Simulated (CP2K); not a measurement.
**GFN0-xTB run of Si2H2Cl2F2 (SMILES F[SiH](Cl)[SiH](F)Cl)**

Aim: the energy change on altering one bond length of Si2H2Cl2F2 at GFN0-xTB, from 2 runs. The job is set up through an ASE script.

Program for the calculation: CP2K 2026.2.

2 further runs of the same task are left out: 2 set aside as unsound or not needed.

## Step 1: The molecule

Si2H2Cl2F2 has 8 atoms, charge 0, and is taken as a singlet. As SMILES, `F[SiH](Cl)[SiH](F)Cl`. The shape comes from a force field and isn't a relaxed structure. This is one conformer, not always the lowest.

Bond lengths: F1–Si2 1.580 Å, Si2–Cl3 2.059 Å, Si2–Si4 2.270 Å, Si4–F5 1.625 Å, Si4–Cl6 2.025 Å, Si2–H7 1.518 Å, Si4–H8 1.525 Å. Some angles: F1–Si2–Cl3 109.0°, F1–Si2–Si4 113.0°, Cl3–Si2–Si4 111.3°, Si2–Si4–F5 112.5°, Si2–Si4–Cl6 113.8°, F5–Si4–Cl6 109.9°, F1–Si2–H7 106.6°, Cl3–Si2–H7 106.3°, Si4–Si2–H7 110.3°, Si2–Si4–H8 110.1°.

## Step 2: Energy and forces at GFN0-xTB

Contents of molecule.xyz:

```xyz
8

F     -0.258100     0.188100    -2.317200
Si     0.438800     0.513200    -0.936800
Cl     0.334100     2.540400    -0.593900
Si    -0.435900    -0.664400     0.796100
F     -0.423000    -2.266800     0.529100
Cl     0.428500    -0.255300     2.581600
H      1.911100     0.184600    -1.105500
H     -1.903400    -0.296900     0.990800
```

Contents of cp2k_ase.py:

```python
import numpy as np
from ase.io import read
from ase.calculators.cp2k import CP2K

atoms = read("molecule.xyz")
atoms.set_cell([11.8, 12.8, 12.9])
atoms.center()
inp = """
&FORCE_EVAL
  METHOD Quickstep
  &DFT
    # Quickstep
    &QS
      METHOD XTB
      EPS_DEFAULT 1.0E-10
      &XTB
        GFN_TYPE 0
        CHECK_ATOMIC_CHARGES F
      &END XTB
    &END QS
    &POISSON
      PERIODIC NONE
      POISSON_SOLVER ANALYTIC
    &END POISSON
    &SCF
      SCF_GUESS ATOMIC
      EPS_SCF 1.0E-07
      MAX_SCF 150
      ADDED_MOS 2
      &DIAGONALIZATION
        ALGORITHM STANDARD
      &END DIAGONALIZATION
      &MIXING
        METHOD DIRECT_P_MIXING
        ALPHA 0.4
      &END MIXING
    &END SCF
    # extra output
    &PRINT
      &MOMENTS
        PERIODIC F
        REFERENCE COM
        MAX_MOMENT 1
      &END MOMENTS
      &MO ON
        ENERGIES T
        OCCUPATION_NUMBERS T
        NDIGITS 6
        &EACH
          QS_SCF 0
        &END EACH
        ADD_LAST NUMERIC
      &END MO
      &HIRSHFELD OFF
      &END HIRSHFELD
    &END PRINT
  &END DFT
  &SUBSYS
  &END SUBSYS
&END FORCE_EVAL
"""
calc = CP2K(command="cp2k.psmp -s", label="mol", inp=inp, basis_set=None, basis_set_file=None, potential_file=None, pseudo_potential=None, xc=None, cutoff=None, max_scf=None, charge=None, uks=False,
            force_eval_method=None, print_level="LOW", poisson_solver=None, stress_tensor=False)
atoms.calc = calc
print("E / eV:", round(atoms.get_potential_energy(), 6))
forces = atoms.get_forces()
print(np.array2string(forces, precision=5, suppress_small=True))
print("largest force / (eV/A): %.4f" % np.linalg.norm(forces, axis=1).max())
```

The run is started by

```
$ OMP_NUM_THREADS=1 python cp2k_ase.py
```

Output:

```text
E / eV: -575.632003
[[-0.5361  -0.16856 -1.38132]
 [ 1.5267   0.46281  1.29831]
 [ 0.02261 -0.32509 -0.16423]
 [-0.96137  0.6155   0.30048]
 [-0.06957 -0.31108  0.13108]
 [ 0.02484 -0.12267  0.00041]
 [-0.83912  0.23393 -0.05876]
 [ 0.83201 -0.38483 -0.12597]]
largest force / (eV/A): 2.0568
```

mol.out:

```text
CP2K| version string:                                       CP2K version 2026.2
 CP2K| Input file name                                                   mol.inp

 GLOBAL| Basis set file name                                           BASIS_SET
 GLOBAL| Potential file name                                           POTENTIAL
 GLOBAL| Coordinate file name                                      __STD_INPUT__
 GLOBAL| Method name                                                        CP2K
 GLOBAL| Project name                                                        mol
 GLOBAL| Run type                                                   ENERGY_FORCE
 GLOBAL| FFT library                                                       FFTW3
 GLOBAL| Diagonalization library                                       ScaLAPACK
 GLOBAL| Global print level                                                  LOW
 GLOBAL| Total number of message passing processes                             1
 GLOBAL| Number of threads for this process                                    1
 GLOBAL| CPU model name                                                  UNKNOWN

 GENERATE|  Preliminary Number of Bonds generated:                             0
 GENERATE|  Achieved consistency in connectivity generation.

 *** WARNING in qs_kind_types.F:2330 :: Information provided in the input ***
[... 5 lines left out ...]
 *** WARNING in qs_kind_types.F:2330 :: Information provided in the input ***
[... 43 lines left out ...]
  Core Hamiltonian energy:                                    -21.08836474814986
[... 1 line left out ...]
  SRB Correction energy:                                        0.00000000000000
[... 1 line left out ...]
  Dispersion energy:                                           -0.00295439620228
[... 3 lines left out ...]
 TB_DIPOLE| Dipole type                                             non-periodic
[... 1 line left out ...]
 TB_DIPOLE| Moment [a.u.]          -0.03885452      -0.35376182      -0.35980313
[... 1 line left out ...]
 TB_DIPOLE| Derivative [a.u.]       0.00000000       0.00000000       0.00000000
[... 42 lines left out ...]
 -------------------------------------------------------------------------------
```

Run time: 1 s. Hardware: 1 thread of Arm Neoverse V1, shared host.

## Step 3: The distorted shape, same level

Contents of molecule.xyz:

```xyz
8

F     -0.195278    -1.028263    -2.522947
Si     0.501622    -0.703163    -1.142547
Cl     0.334100     2.540400    -0.593900
Si    -0.373078    -1.880763     0.590353
F     -0.360178    -3.483163     0.323353
Cl     0.491322    -1.471663     2.375853
H      1.973922    -1.031763    -1.311247
H     -1.840578    -1.513263     0.785053
```

Contents of cp2k_ase.py:

```python
import numpy as np
from ase.io import read
from ase.calculators.cp2k import CP2K

atoms = read("molecule.xyz")
atoms.set_cell([11.8, 14.0, 12.9])
atoms.center()
inp = """
&FORCE_EVAL
 METHOD Quickstep
 &DFT
  &QS
   METHOD XTB
   EPS_DEFAULT 1.0E-10
   &XTB
    GFN_TYPE 0
    CHECK_ATOMIC_CHARGES F
   &END XTB
  &END QS
  &POISSON
   PERIODIC NONE
   POISSON_SOLVER ANALYTIC
  &END POISSON
  ! self-consistent field
  &SCF
   SCF_GUESS ATOMIC
   EPS_SCF 1.0E-07
   MAX_SCF 150
   ADDED_MOS 2
   &DIAGONALIZATION
    ALGORITHM STANDARD
   &END DIAGONALIZATION
   &MIXING
    METHOD DIRECT_P_MIXING
    ALPHA 0.4
   &END MIXING
  &END SCF
  &PRINT
   &MOMENTS
    PERIODIC F
    REFERENCE COM
    MAX_MOMENT 1
   &END MOMENTS
   &MO ON
    ENERGIES T
    OCCUPATION_NUMBERS T
    NDIGITS 6
    &EACH
     QS_SCF 0
    &END EACH
    ADD_LAST NUMERIC
   &END MO
   &HIRSHFELD OFF
   &END HIRSHFELD
  &END PRINT
 &END DFT
 &SUBSYS
 &END SUBSYS
&END FORCE_EVAL
"""
calculator = CP2K(command="cp2k.psmp -s", label="mol", inp=inp, basis_set=None, basis_set_file=None, potential_file=None, pseudo_potential=None, xc=None, cutoff=None, max_scf=None, charge=None, uks=False,
            force_eval_method=None, print_level="LOW", poisson_solver=None, stress_tensor=False)
atoms.calc = calculator
e = atoms.get_potential_energy()
f = atoms.get_forces()
print(f"energy = {e:.6f} eV")
print("forces (eV/angstrom):")
for s, v in zip(atoms.get_chemical_symbols(), f):
    print(f"{s:2s} {v[0]:10.5f} {v[1]:10.5f} {v[2]:10.5f}")
```

The run is started by

```
$ OMP_NUM_THREADS=1 python cp2k_ase.py
```

Output:

```text
energy = -574.589510 eV
forces (eV/angstrom):
F    -0.29129    0.18561   -0.93122
Si    1.53048   -0.90005    0.46774
Cl    0.01279   -0.03714   -0.00001
Si   -1.17737    0.72320    0.73779
F    -0.00318   -0.12159    0.03227
Cl    0.04385   -0.12389   -0.06537
H    -0.92632    0.63868   -0.07951
H     0.81104   -0.36482   -0.16168
```

mol.out:

```text
CP2K| version string:                                       CP2K version 2026.2
 CP2K| Input file name                                                   mol.inp

 GLOBAL| Basis set file name                                           BASIS_SET
 GLOBAL| Potential file name                                           POTENTIAL
 GLOBAL| Coordinate file name                                      __STD_INPUT__
 GLOBAL| Method name                                                        CP2K
 GLOBAL| Project name                                                        mol
 GLOBAL| Run type                                                   ENERGY_FORCE
 GLOBAL| FFT library                                                       FFTW3
 GLOBAL| Diagonalization library                                       ScaLAPACK
 GLOBAL| Global print level                                                  LOW
 GLOBAL| Total number of message passing processes                             1
 GLOBAL| Number of threads for this process                                    1
 GLOBAL| CPU model name                                                  UNKNOWN

 GENERATE|  Preliminary Number of Bonds generated:                             0
 GENERATE|  Achieved consistency in connectivity generation.

 *** WARNING in qs_kind_types.F:2330 :: Information provided in the input ***
[... 5 lines left out ...]
 *** WARNING in qs_kind_types.F:2330 :: Information provided in the input ***
[... 43 lines left out ...]
  Core Hamiltonian energy:                                    -21.01731060936863
[... 1 line left out ...]
  SRB Correction energy:                                        0.00000000000000
[... 1 line left out ...]
  Dispersion energy:                                           -0.00281725120637
[... 3 lines left out ...]
 TB_DIPOLE| Dipole type                                             non-periodic
[... 1 line left out ...]
 TB_DIPOLE| Moment [a.u.]          -0.01231502      -5.10941559      -0.86373024
[... 1 line left out ...]
 TB_DIPOLE| Derivative [a.u.]       0.00000000       0.00000000       0.00000000
[... 42 lines left out ...]
 -------------------------------------------------------------------------------
```

Wall time 0.99 s (1 thread of Arm Neoverse V1, shared host).

## Step 4: Summary of results

At GFN0-xTB:

| quantity | value |
| --- | --- |
| first shape: total energy | -21.15409 Eh |
| first shape: dipole moment (from atomic charges alone) | 1.29 D |
| first shape: HOMO energy | -10.58 eV |
| first shape: LUMO energy | -6.86 eV |
| first shape: HOMO–LUMO gap | 3.72 eV |
| first shape: dispersion energy | -7.76 kJ/mol |
| distorted shape: total energy | -21.11578 Eh |
| distorted shape: dipole moment (from atomic charges alone) | 13.17 D |
| distorted shape: HOMO energy | -10.86 eV |
| distorted shape: LUMO energy | -8.61 eV |
| distorted shape: HOMO–LUMO gap | 2.25 eV |
| distorted shape: dispersion energy | -7.40 kJ/mol |
| energy change with the Si2–Cl3 bond stretched from 2.059 to 3.294 Å | 1.042 eV |

One bond (distorted shape) is far stretched, which a spin-restricted single reference describes badly. With the Si2–Cl3 bond stretched from 2.059 to 3.294 Å the energy rises by 1.04 eV (101 kJ/mol). The first shape isn't relaxed at this level, so the change isn't measured from a minimum. A restricted reference can't describe the breaking bond well at this length. The dipole (first shape) comes from point charges on the atoms alone, without atomic dipoles, so it is partial. The dipole (distorted shape) comes from point charges on the atoms alone, without atomic dipoles, so it is partial.
